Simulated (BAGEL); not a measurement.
# C2F6O (SMILES FC(F)(F)OC(F)(F)F), step by step

Wanted: the energy (HF/6-31G*), then a single-point energy (NEVPT2(2,2)/6-31G*) of C2F6O. 

The results are computed with BAGEL 1.2.2.

## (1) The system as given

C2F6O has 9 atoms, charge 0, and is taken as a singlet. SMILES: `FC(F)(F)OC(F)(F)F`. The C6–F8 distance was set to 1.788 Å, away from the relaxed value.

Bond lengths: F1–C2 1.316 Å, C2–F3 1.325 Å, C2–F4 1.324 Å, C2–O5 1.371 Å, O5–C6 1.371 Å, C6–F7 1.316 Å, C6–F9 1.325 Å. Angles: F1–C2–F3 109.4°, F1–C2–F4 108.9°, F1–C2–O5 106.5°, F3–C2–F4 108.3°, F3–C2–O5 112.3°, F4–C2–O5 111.4°, C2–O5–C6 120.1°, O5–C6–F7 106.5°, O5–C6–F9 112.3°, F7–C6–F9 109.4°. A long bond or contact: C6–F8 1.788 Å.

## (2) The energy at HF/6-31G(d) (density fitting with svp-jkfit, spherical functions) (run 1)

hf.json

```json
{ "bagel": [

{
  "title": "molecule",
  "basis": "6-31gs.json",
  "df_basis": "svp-jkfit",
  "angstrom": true,
  "geometry": [
    { "atom": "F", "xyz": [    2.180692,   -0.804971,   -0.834910 ] },
    { "atom": "C", "xyz": [    0.881762,   -0.849951,   -0.626240 ] },
    { "atom": "F", "xyz": [    0.263872,   -0.117161,   -1.541430 ] },
    { "atom": "F", "xyz": [    0.471382,   -2.102791,   -0.750200 ] },
    { "atom": "O", "xyz": [    0.674652,   -0.378881,    0.644740 ] },
    { "atom": "C", "xyz": [   -0.578948,    0.015939,    1.035650 ] },
    { "atom": "F", "xyz": [   -0.562108,    0.066659,    2.350920 ] },
    { "atom": "F", "xyz": [   -0.980110,    1.637760,    0.399820 ] },
    { "atom": "F", "xyz": [   -1.519168,   -0.830281,    0.640370 ] }
  ]
},
{
  "title": "hf"
},
{
  "title": "print",
  "file": "orbitals.molden",
  "orbitals": true
}

]}
```

The basis set 6-31G* is read from a file made from the Basis Set Exchange's data (not shown).

Launch:

```
$ BAGEL_NUM_THREADS=1 BAGEL hf.json > hf.out
```

The log of the run:

```text
* using 1 threads per process

  ===============================================================
  ===============================================================

  *** Geometry ***

  { "atom" : "F", "xyz" : [      4.120911,     -1.521175,     -1.577751 ] },
  { "atom" : "C", "xyz" : [      1.666289,     -1.606175,     -1.183422 ] },
  { "atom" : "F", "xyz" : [      0.498646,     -0.221402,     -2.912881 ] },
  { "atom" : "F", "xyz" : [      0.890783,     -3.973699,     -1.417673 ] },
  { "atom" : "O", "xyz" : [      1.274908,     -0.715981,      1.218382 ] },
  { "atom" : "C", "xyz" : [     -1.094053,      0.030120,      1.957095 ] },
  { "atom" : "F", "xyz" : [     -1.062230,      0.125967,      4.442595 ] },
  { "atom" : "F", "xyz" : [     -1.852139,      3.094918,      0.755550 ] },
  { "atom" : "F", "xyz" : [     -2.870811,     -1.569004,      1.210124 ] },

  Number of auxiliary basis functions:      689

  Since a DF basis is specified, we compute 2- and 3-index integrals:
    o Being stored without compression. Storage requirement is 0.088 GB

  Number of basis functions:      126
  Number of electrons      :       74

    * METHOD: MOLECULE                             0.67

  *** RHF ***

  === Nuclear Repulsion ===
   547.8807554905

      * DIIS with orbital gradients will be used.

  === RHF iteration (6-31gs.json) ===
      0       -746.54765561          0.02453723           0.28
      1       -746.85026005          0.01852879           0.27
      2       -747.15197676          0.00178771           0.28
      3       -747.15584788          0.00080229           0.27
      4       -747.15688215          0.00012969           0.28
      5       -747.15693235          0.00004990           0.27
      6       -747.15693901          0.00002291           0.28
      7       -747.15694039          0.00000646           0.27
      8       -747.15694052          0.00000248           0.28
      9       -747.15694053          0.00000099           0.28
     10       -747.15694053          0.00000046           0.27
     11       -747.15694053          0.00000012           0.28
     12       -747.15694053          0.00000006           0.28
     13       -747.15694053          0.00000002           0.28
     14       -747.15694053          0.00000001           0.28
    * SCF iteration converged.

    * Permanent dipole moment:
           (   -0.201445,     0.727506,    -0.188517) a.u.

    * METHOD: HF                                   4.59

    * METHOD: PRINT                                0.04

  ===============================================================
```

Run time: 5.7 s. Hardware: 1 thread of Arm Neoverse V1, shared host; peak memory 0.28 GiB.

## (3) The energy at NEVPT2(2,2)/6-31G(d) (density fitting with svp-jkfit, spherical functions) (run 2)

calc.json

```json
{ "bagel": [

{
  "title": "molecule",
  "basis": "6-31gs.json",
  "df_basis": "svp-jkfit",
  "angstrom": "true",
  "geometry": [
    { "atom": "F", "xyz": [    2.180692,   -0.804971,   -0.834910 ] },
    { "atom": "C", "xyz": [    0.881762,   -0.849951,   -0.626240 ] },
    { "atom": "F", "xyz": [    0.263872,   -0.117161,   -1.541430 ] },
    { "atom": "F", "xyz": [    0.471382,   -2.102791,   -0.750200 ] },
    { "atom": "O", "xyz": [    0.674652,   -0.378881,    0.644740 ] },
    { "atom": "C", "xyz": [   -0.578948,    0.015939,    1.035650 ] },
    { "atom": "F", "xyz": [   -0.562108,    0.066659,    2.350920 ] },
    { "atom": "F", "xyz": [   -0.980110,    1.637760,    0.399820 ] },
    { "atom": "F", "xyz": [   -1.519168,   -0.830281,    0.640370 ] }
  ]
},
{
  "title": "hf"
},
{
  "title": "nevpt2",
  "nstate": 1,
  "nact": 2,
  "nclosed": 36,
  "active": [37, 38],
  "maxiter": 200,
  "natocc": "true",
  "ncore": 9
},
{
  "title": "print",
  "file": "orbitals.molden",
  "orbitals": "true"
}

]}
```

The basis set 6-31G* is read from a file made from the Basis Set Exchange's data (not shown).

Launch:

```
$ BAGEL_NUM_THREADS=1 BAGEL calc.json > calc.out
```

The log of the run:

```text
* using 1 threads per process

  ===============================================================
  ===============================================================

  *** Geometry ***

  { "atom" : "F", "xyz" : [      4.120911,     -1.521175,     -1.577751 ] },
  { "atom" : "C", "xyz" : [      1.666289,     -1.606175,     -1.183422 ] },
  { "atom" : "F", "xyz" : [      0.498646,     -0.221402,     -2.912881 ] },
  { "atom" : "F", "xyz" : [      0.890783,     -3.973699,     -1.417673 ] },
  { "atom" : "O", "xyz" : [      1.274908,     -0.715981,      1.218382 ] },
  { "atom" : "C", "xyz" : [     -1.094053,      0.030120,      1.957095 ] },
  { "atom" : "F", "xyz" : [     -1.062230,      0.125967,      4.442595 ] },
  { "atom" : "F", "xyz" : [     -1.852139,      3.094918,      0.755550 ] },
  { "atom" : "F", "xyz" : [     -2.870811,     -1.569004,      1.210124 ] },

  Number of auxiliary basis functions:      689

  Since a DF basis is specified, we compute 2- and 3-index integrals:
    o Being stored without compression. Storage requirement is 0.088 GB

  Number of basis functions:      126
  Number of electrons      :       74

    * METHOD: MOLECULE                             0.66

  *** RHF ***

  === Nuclear Repulsion ===
   547.8807554905

      * DIIS with orbital gradients will be used.

  === RHF iteration (6-31gs.json) ===
      0       -746.54765561          0.02453723           0.28
      1       -746.85026005          0.01852879           0.27
      2       -747.15197676          0.00178771           0.27
      3       -747.15584788          0.00080229           0.27
      4       -747.15688215          0.00012969           0.27
      5       -747.15693235          0.00004990           0.27
      6       -747.15693901          0.00002291           0.27
      7       -747.15694039          0.00000646           0.27
      8       -747.15694052          0.00000248           0.27
      9       -747.15694053          0.00000099           0.27
     10       -747.15694053          0.00000046           0.27
     11       -747.15694053          0.00000012           0.27
     12       -747.15694053          0.00000006           0.27
     13       -747.15694053          0.00000002           0.26
     14       -747.15694053          0.00000001           0.27
    * SCF iteration converged.

    * Permanent dipole moment:
           (   -0.201445,     0.727506,    -0.188517) a.u.

    * METHOD: HF                                   4.47

    * freezing 9 orbitals
  ---------------------------
      CASSCF calculation
  ---------------------------

    ==== Active orbitals : =====
         Orbital 37
         Orbital 38
    ============================

    * nstate   :      1
    * nclosed  :     36
    * nact     :      2
    * nvirt    :     88
  === CASSCF iteration (6-31gs.json) ===

    * Using the second-order algorithm

      0  0      -747.17297185     1.95e-03      0.06

      1  0      -747.19527944     1.98e-03      1.42

      2  0      -747.20455196     1.17e-03      1.61

      3  0      -747.20564324     6.96e-04      1.64

      4  0      -747.20583192     3.28e-04      1.66

      5  0      -747.20586867     1.46e-04      1.68

      6  0      -747.20587574     6.37e-05      1.62

      7  0      -747.20587708     2.77e-05      1.70

      8  0      -747.20587733     1.20e-05      1.64

      9  0      -747.20587738     5.23e-06      1.67

     10  0      -747.20587739     2.27e-06      1.68

     11  0      -747.20587739     9.86e-07      1.66

     12  0      -747.20587739     4.28e-07      1.57

     13  0      -747.20587739     1.86e-07      1.53

     14  0      -747.20587739     8.06e-08      1.41

     15  0      -747.20587739     3.50e-08      1.35

     16  0      -747.20587739     1.52e-08      1.22

     17  0      -747.20587739     6.59e-09      1.15

    * Second-order optimization converged. *

     guess   0:   closed 1.                   open ..

  === FCI iteration ===

      0  0      -747.15142380     1.18e-01      0.00
      1  0      -747.20284993     2.25e-02      0.00
      2  0 *    -747.20587739     6.10e-16      0.00

     * ci vector, state   0, <S^2> = 0.0000
       2.     0.9736865206
       .2    -0.2278915522

  === DF-NEVPT2 calculation ===

    * 3-index integral transformation done
    * assembly done

      NEVPT2 correlation energy:   -1.3996155811      1.02

          (+0)     -1.2685776394
          (+0)'    -0.0449035422
          (+1)     -0.0330238499
          (+1)'    -0.0000000000
          (+2)     -0.0013438089
          (-1)     -0.0481176834
          (-1)'     0.0000000000
          (-2)     -0.0036490573

      NEVPT2 total energy:       -748.6054929744

    * METHOD: NEVPT2                              28.40

    * METHOD: PRINT                                0.04

  ===============================================================
```

Run time: 34 s. Hardware: 1 thread of Arm Neoverse V1, shared host; peak memory 0.29 GiB.

## (4) Results

| quantity | value |
| --- | --- |
| run 1, HF/6-31G*: total energy | -747.15694 Eh |
| run 1, HF/6-31G*: dipole moment | 1.98 D |
| run 1, HF/6-31G*: HOMO energy | -15.71 eV |
| run 1, HF/6-31G*: LUMO energy | 2.85 eV |
| run 1, HF/6-31G*: HOMO–LUMO gap | 18.56 eV |
| run 2, NEVPT2(2,2)/6-31G*: total energy | -748.60549 Eh |
